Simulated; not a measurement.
# Li3Rh: the cost of one run

Method: DFT PBE, scalar-relativistic, plane waves, PAW.

1 further run of the same task is left out (set aside as unsound or not needed).

## (1) The system as given

It takes space group P2/m (No. 10, monoclinic). The conventional cell has a = 2.565 Å, b = 4.385 Å, c = 5.132 Å, α = 90.00°, β = 97.96°, γ = 90.00°. Li (site symmetry m) has 5 Li at 2.36 to 2.69 Å and 2 Rh at 2.65 Å as nearest neighbours. Around Li (site symmetry 2/m) lie 6 Li at 2.57 to 2.69 Å and 2 Rh at 2.71 Å. Rh (site symmetry 2/m) has 2 Rh at 2.57 Å and 12 Li at 2.65 to 3.02 Å as nearest neighbours.

Structure file:

```cif
data_structure
_symmetry_space_group_name_H-M 'P2/m'
_symmetry_Int_Tables_number 10
_cell_length_a 2.5654
_cell_length_b 4.3852
_cell_length_c 5.1320
_cell_angle_alpha 90.000
_cell_angle_beta 97.958
_cell_angle_gamma 90.000
_cell_volume 57.18
loop_
_atom_site_label
_atom_site_type_symbol
_atom_site_symmetry_multiplicity
_atom_site_Wyckoff_symbol
_atom_site_fract_x
_atom_site_fract_y
_atom_site_fract_z
_atom_site_occupancy
Li1 Li 2 m 0.81651 0.00000 0.77650 1
Li2 Li 1 f 0.00000 0.50000 0.50000 1
Rh1 Rh 1 e 0.50000 0.50000 0.00000 1
```

It is the end of an earlier relaxation with the same method, from a generated guess; it needn't be the stable form of this composition. At a tolerance of 0.05 Å it has space group P2/m (No. 10); it has 14.29 Å³/atom, an uncorrected energy of -0.10 eV/atom over the elements.

## (2) Electronic structure at the relaxed geometry

input.yaml

```yaml
crystal:
  lattice:
    - [2.5653998596, 0.0, 0.0030678855]
    - [0.0, 4.3851548647, 0.0]
    - [-0.7165974603, 0.0, 5.0817185184]
  atoms:
    - { symbol: Li, position: [0.8165075831, 0.0, 0.7765006166] }
    - { symbol: Li, position: [0.0, 0.5, 0.5] }
    - { symbol: Li, position: [0.1834924169, 0.0, 0.2234993834] }
    - { symbol: Rh, position: [0.5, 0.5, 0.0] }
basis:
  ecutwfc: 420
kpoints:
  mp_grid: { grid: [18, 10, 10] }
  band_path:
    path:
      - [0.0, 0.0, 0.0]
      - [0.0, 0.5, 0.0]
      - [0.0, 0.5, 0.5]
      - [0.0, 0.0, 0.5]
      - [0.0, 0.0, 0.0]
      - [-0.5, 0.0, 0.5]
      - [-0.5, 0.5, 0.5]
      - [0.0, 0.5, 0.0]
      - [-0.5, 0.5, 0.0]
      - [-0.5, 0.0, 0.0]
      - [0.0, 0.0, 0.0]
    npoints: 14
hamiltonian:
  xc: pbe
scf:
  occupations: { method: gaussian, width: 0.1 }
  n_extra_bands: 10
output:
  forces: true
  stress: true
  eigenvalues: true
  populations: true
  dos: { projected: true, de: 0.02, nscf_kmesh: { grid: [22, 12, 12] } }
  bader: true
  write_density: true
  write_potential: true
  elf: true
  volumetric_format: npy
```

Launch:

```bash
$ dft run input.yaml --threads 1 --pin off --max-ram 2048MiB --backend cpu --events-out ev --progress --plain --runs-dir out
```

Q: Estimate wall time and peak memory on 1 thread of Arm Neoverse V1, shared host.

About 1.9 min, with a peak of 0.99 GiB.
